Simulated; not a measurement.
**C2H5ClF2Si: single point from an input written key by key**

The task is a single point from an input written key by key, for C2H5ClF2Si.

Computed with an electronic-structure code through its Python package. Level of theory: B97M-V/def2-SVP.

## (1) The system

Bond lengths: C1–Si2 1.880 Å, Si2–C3 1.862 Å, C3–F4 1.268 Å, C3–F5 1.359 Å, C3–Cl6 1.792 Å, C1–H7 1.089 Å, C1–H8 1.127 Å, C1–H9 1.026 Å, Si2–H10 1.494 Å, Si2–H11 1.513 Å. Angles (14 of 18 angles, heavy atoms first): C1–Si2–C3 113.3°, Si2–C3–F4 108.5°, Si2–C3–F5 109.2°, Si2–C3–Cl6 109.7°, F4–C3–F5 109.5°, F4–C3–Cl6 110.3°, F5–C3–Cl6 109.7°, C1–Si2–H10 107.3°, C1–Si2–H11 106.8°, C3–Si2–H10 112.6°, C3–Si2–H11 111.8°, Si2–C1–H7 108.3°, Si2–C1–H8 107.1°, Si2–C1–H9 110.6°.

The script holds or builds the structure itself.

## (2) Script

Input file c2h5clf2si.py:

```python
"""Run C2H5ClF2Si from an input written out key by key."""

import dft as az

deck = {
    "crystal": {
        "periodic": [False, False, False],
        "atoms": [
            {"symbol": "C", "position_ang": [0.3773, -1.5036, -0.5805]},
            {"symbol": "Si", "position_ang": [0.5553, 0.0892, 0.403]},
            {"symbol": "C", "position_ang": [-0.8688, 1.2651, 0.1644]},
            {"symbol": "F", "position_ang": [-1.9351, 0.6874, 0.5354]},
            {"symbol": "F", "position_ang": [-0.9639, 1.5897, -1.152]},
            {"symbol": "Cl", "position_ang": [-0.5971, 2.7474, 1.1333]},
            {"symbol": "H", "position_ang": [-0.5607, -1.9778, -0.2956]},
            {"symbol": "H", "position_ang": [0.2996, -1.2146, -1.6672]},
            {"symbol": "H", "position_ang": [1.1722, -2.1281, -0.4043]},
            {"symbol": "H", "position_ang": [1.8683, 0.6963, 0.0308]},
            {"symbol": "H", "position_ang": [0.7182, -0.3082, 1.8533]},
        ],
    },
    "basis": {"gaussian": {"orbitals": "def2-SVP"}},
    "hamiltonian": {"xc": {"name": "B97M-V"}},
}
session = az.Session.from_dict(deck)
report = session.plan(threads=1).execute().report

print(f"E = {report['free_energy_ev']:.6f} eV = {report['free_energy_ev'] / 27.211386246:.7f} Ha")
print("converged:", report["converged"], " doubts:", report["published_state_doubts"] or "none")
symbols = ["C", "Si", "C", "F", "F", "Cl", "H", "H", "H", "H", "H"]
```

## (3) Launch

Launch:

```bash
$ python c2h5clf2si.py
```

The program printed:

```text
E = -27969.395622 eV = -1027.8563308 Ha
converged: True  doubts: none
```

It took 19 s on 1 thread of Arm Neoverse V2, shared host; peak memory 0.27 GiB.

## (4) What the engine kept of the run

The report of the run holds:

```
             item         value
SCF cycles in all            18
         orbitals           117
total energy (eV)  -27969.39562
```

## (5) Summary of results

```
    quantity           value
total energy  -27969.3956 eV
```

**Reading.** The run converged in 18 cycles with 117 orbitals. The geometry is a force-field or estimated start, not a minimum of this method, and the basis set is short of its limit.
